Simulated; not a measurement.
# CH6BClSi2: energies of removing a hydrogen

Wanted for CH6BClSi2: energies of removing a hydrogen. SMILES: ClC1[SiH2]B[SiH2]1.

Computed with an electronic-structure code through its Python package. Level of theory: PBE0/def2-SVPD.

## (1) Starting point

Bond lengths: Cl1–C2 1.714 Å, C2–Si3 1.830 Å, Si3–B4 1.904 Å, C2–Si5 1.852 Å, B4–Si5 1.975 Å, C2–H6 1.115 Å, Si3–H7 1.454 Å, Si3–H8 1.537 Å, B4–H9 1.218 Å, Si5–H10 1.438 Å, Si5–H11 1.474 Å. Angles (14 of 21 angles, heavy atoms first): Cl1–C2–Si3 110.6°, Cl1–C2–Si5 112.2°, Si3–C2–Si5 93.3°, C2–Si3–B4 91.1°, Si3–B4–Si5 87.3°, C2–Si5–B4 88.3°, Cl1–C2–H6 112.2°, Si3–C2–H6 114.1°, Si5–C2–H6 113.2°, C2–Si3–H7 114.6°, C2–Si3–H8 110.7°, B4–Si3–H7 115.8°, B4–Si3–H8 110.3°, Si3–B4–H9 136.3°.

No structure file is read: the coordinates are typed or built in the script.

## (2) Script

Input file ch6bclsi2_bde.py:

```python
import dft as az


def energy(molecule, charge=0, unpaired=0):
    calc = (
        molecule.calculation()
        .basis(gaussian='def2-SVPD')
        .functional('pbe0')
    )
    if charge:
        calc = calc.charge(charge)
    if unpaired:
        calc = calc.spin('collinear', total=unpaired)
    report = calc.run().report
    if report['published_state_doubts']:
        print('  doubts:', report['published_state_doubts'])
    return report['free_energy_ev']

GEOMETRY = '''
Cl   -0.59650    2.36060   -0.48580
C     0.37780    0.95010   -0.48970
Si    0.49570    0.24630    1.19500
B    -0.35810   -1.35750    0.62470
Si   -0.52520   -0.52250   -1.15720
H     1.36420    1.12140   -0.98140
H    -0.20330    1.00490    2.21920
H     1.96070   -0.03290    1.56560
H    -0.78080   -2.36740    1.15780
H     0.25330   -1.25180   -2.12160
H    -1.92240   -0.20830   -1.50590
'''

def without(molecule, index):
    rest = az.Crystal.molecule()
    for i, site in enumerate(molecule.cartesian_sites):
        if i != index:
            rest = rest.atom(site.symbol, site.position_ang)
    return rest

system = az.Crystal.molecule()
for line in GEOMETRY.strip().splitlines():
    symbol, *xyz = line.split()
    system = system.atom(symbol, [float(v) for v in xyz])

whole = energy(system, 0)
hydrogen = energy(az.Crystal.molecule().atom('H', (0, 0, 0)), 0, 1)
print(f'E(molecule) = {whole:.5f} eV, E(H) = {hydrogen:.5f} eV')
for index in [5, 10, 8]:
    radical = energy(without(system, index), 0, 1)
    print(f'H{index}: homolysis {23.060548 * (radical + hydrogen - whole):.1f} kcal/mol')
    anion = energy(without(system, index), -1)
    print(f'H{index}: loss of a proton {23.060548 * (anion - whole):.1f} kcal/mol')
```

## (3) What the engine is handed

The engine receives this input (first run):

```yaml
crystal:
  periodic: [false, false, false]
  atoms:
    - { symbol: Cl, position_ang: [-0.5965, 2.3606, -0.4858] }
    - { symbol: C, position_ang: [0.3778, 0.9501, -0.4897] }
    - { symbol: Si, position_ang: [0.4957, 0.2463, 1.195] }
    - { symbol: B, position_ang: [-0.3581, -1.3575, 0.6247] }
    - { symbol: Si, position_ang: [-0.5252, -0.5225, -1.1572] }
    - { symbol: H, position_ang: [1.3642, 1.1214, -0.9814] }
    - { symbol: H, position_ang: [-0.2033, 1.0049, 2.2192] }
    - { symbol: H, position_ang: [1.9607, -0.0329, 1.5656] }
    - { symbol: H, position_ang: [-0.7808, -2.3674, 1.1578] }
    - { symbol: H, position_ang: [0.2533, -1.2518, -2.1216] }
    - { symbol: H, position_ang: [-1.9224, -0.2083, -1.5059] }
basis:
  gaussian:
    orbitals: def2-SVPD
hamiltonian:
  xc: pbe0
```

## (4) Launch

Command:

```
$ python ch6bclsi2_bde.py
```

Log:

```text
E(molecule) = -30063.54613 eV, E(H) = -13.61361 eV
H5: homolysis 99.3 kcal/mol
H5: loss of a proton 373.4 kcal/mol
H10: homolysis 79.1 kcal/mol
H10: loss of a proton 343.9 kcal/mol
H8: homolysis 104.8 kcal/mol
H8: loss of a proton 404.4 kcal/mol
```

Run time: 2 min. Hardware: 1 thread of Arm Neoverse V1, shared host; peak memory 0.6 GiB.

## (5) What changed from run to run

The engine's inputs for some of the other runs:

Run 5, against run 1:

```diff
@@ -14 +13,0 @@
-    - { symbol: H, position_ang: [-1.9224, -0.2083, -1.5059] }
@@ -19,0 +19,3 @@
+magnetization:
+  spin_polarized: true
+  initial_magnetization: 1.0
```

Run 6, against run 1:

```diff
@@ -14 +13,0 @@
-    - { symbol: H, position_ang: [-1.9224, -0.2083, -1.5059] }
@@ -19,0 +19 @@
+total_charge: -1.0
```

Run 7, against run 1:

```diff
@@ -12 +11,0 @@
-    - { symbol: H, position_ang: [-0.7808, -2.3674, 1.1578] }
@@ -19,0 +19,3 @@
+magnetization:
+  spin_polarized: true
+  initial_magnetization: 1.0
```

## (6) What the script built

Run 8 starts from these 10 atoms:

```xyz
10

Cl   -0.597    2.361   -0.486
C     0.378    0.950   -0.490
Si    0.496    0.246    1.195
B    -0.358   -1.357    0.625
Si   -0.525   -0.522   -1.157
H     1.364    1.121   -0.981
H    -0.203    1.005    2.219
H     1.961   -0.033    1.566
H     0.253   -1.252   -2.122
H    -1.922   -0.208   -1.506
```

## (7) What each run gave

The 8 runs, in the order started:

```
run                system  unpaired or total moment  energy (eV)  <S²>  SCF cycles  CPU time (s)
  1             CH6BClSi2                   not set  -30063.5461  0.00          15           7.7
  2                     H                         1     -13.6136  0.75           7          0.05
  3             CH5BClSi2                         1  -30045.6246  0.76          24            19
  4  CH5BClSi2, charge -1                   not set  -30047.3544  0.00          17           7.3
  5             CH5BClSi2                         1  -30046.5015  0.78          24            19
  6  CH5BClSi2, charge -1                   not set  -30048.6341  0.00          18           7.9
  7             CH5BClSi2                         1  -30045.3871  0.75          33            26
  8  CH5BClSi2, charge -1                   not set  -30046.0115  0.00          52            32
```

Totals carry meaning only in balanced differences at one level of theory.

## (8) What came out

| quantity | value |
| --- | --- |
| weakest bond to hydrogen among those tried (homolysis) | H10 (counted from 0), 79.1 kcal/mol |
| easiest loss of a proton among those tried | H10, 343.9 kcal/mol |
| runs compared | 8 |

Atoms are numbered as in the script, from 0. The fragments aren't relaxed and zero-point energy is left out, so these aren't bond dissociation enthalpies. Losing a bare proton in the gas phase costs far more than homolysis, as charges must be parted. All 8 runs converged, in 7 to 52 cycles. The geometry is a force-field or estimated start, not a minimum of this method, and the basis set is short of its limit. All parts are taken at fixed geometry, without zero-point energy.
